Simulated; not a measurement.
# ZrSiS2: the cost of one run

Method: DFT PBE+D3(BJ), scalar-relativistic, plane waves, PAW.

7 further runs of the same task are left out: 1 that didn't finish, 6 set aside as unsound or not needed.

## Step 1: The starting structure

Symmetry: P-3m1, No. 164, trigonal system. The conventional cell has a = 3.636 Å, b = 3.636 Å, c = 5.722 Å, α = 90.00°, β = 90.00°, γ = 120.00°. Around Zr (site symmetry -3m) lie 6 S at 2.56 Å. S (site symmetry 3m) has 3 Zr at 2.56 Å as nearest neighbours.

Structure file:

```xyz
3
Lattice="3.6358 0.0000 0.0000 -1.8179 3.1487 0.0000 0.0000 0.0000 5.7219" Properties=species:S:1:pos:R:3 pbc="T T T"
Zr    0.0000    0.0000    0.0000
S     0.0000    2.0991    1.4604
S     1.8179    1.0496    4.2615
```

This cell was relaxed beforehand with the same method: volume 21.83 Å³/atom, gap on the mesh 0.70 eV.

## Step 2: Plan of the scan

Atoms count from 1 in the order of the input.

Si is moved over the surface cell; relaxed at each place: the height of the adsorbate's atoms; substrate rigid; the origin of the map has the adsorbate above S3.

First coordinate, position of Si4 along the first surface vector, from above S3: 6 values from 0.000 to 0.833, periodic. Second coordinate, position of Si4 along the second surface vector, from above S3: 6 values from 0.000 to 0.833, periodic.

Relaxed at each point: the height of the adsorbate's atoms; substrate rigid. Points are written as (first, second).

The two vectors of the plane (Å): (3.649, 0.000, 0.000); (-1.824, 3.160, 0.000).

## Step 3: The run at (0/6, 0/6) of the map's two axes

The input, input.yaml:

```yaml
crystal:
  lattice:
    - [3.6488385572, 0.0, 0.0]
    - [-1.8244192786, 3.1599868848, 0.0]
    - [0.0, 0.0, 18.4171502199]
  atoms:
    - { symbol: S, position: [0.6666666667, 0.3333333333, 0.2171888676] }
    - { symbol: Zr, position: [0.0, 0.0, 0.2963854367] }
    - { symbol: S, position: [0.3333333333, 0.6666666667, 0.3755820058] }
    - { symbol: Si, position: [0.3333333333, 0.6666666667, 0.4928639942], spin: 2.0 }
basis:
  ecutwfc: 420
kpoints:
  mp_grid: { grid: [9, 9, 1] }
hamiltonian:
  xc: pbe
  pseudopotentials: { kind: paw, paw: { folder: soft_1 } }
  dispersion: d3bj
scf:
  occupations: { method: gaussian, width: 0.05 }
output:
  forces: true
  eigenvalues: true
  populations: true
magnetization:
  spin_polarized: true
relax:
  adjacent_minimum: "off"
  f_tol: 0.025
  max_steps: 16
  constraints: [{ sites: [0, 1, 2] }, { sites: [3], fix: xy }]
efield:
  axis: 3
  dipole_correction: true
  ramp_width: 0.04
```

Run with:

```sh
dft run input.yaml --threads 1 --pin off --max-ram 3072MiB --backend cpu --events-out ev --progress --plain --runs-dir out
```

Q: Estimate wall time and peak memory on 1 thread of Arm Neoverse N1, shared host.

About 2.1 min, with a peak of 0.44 GiB.
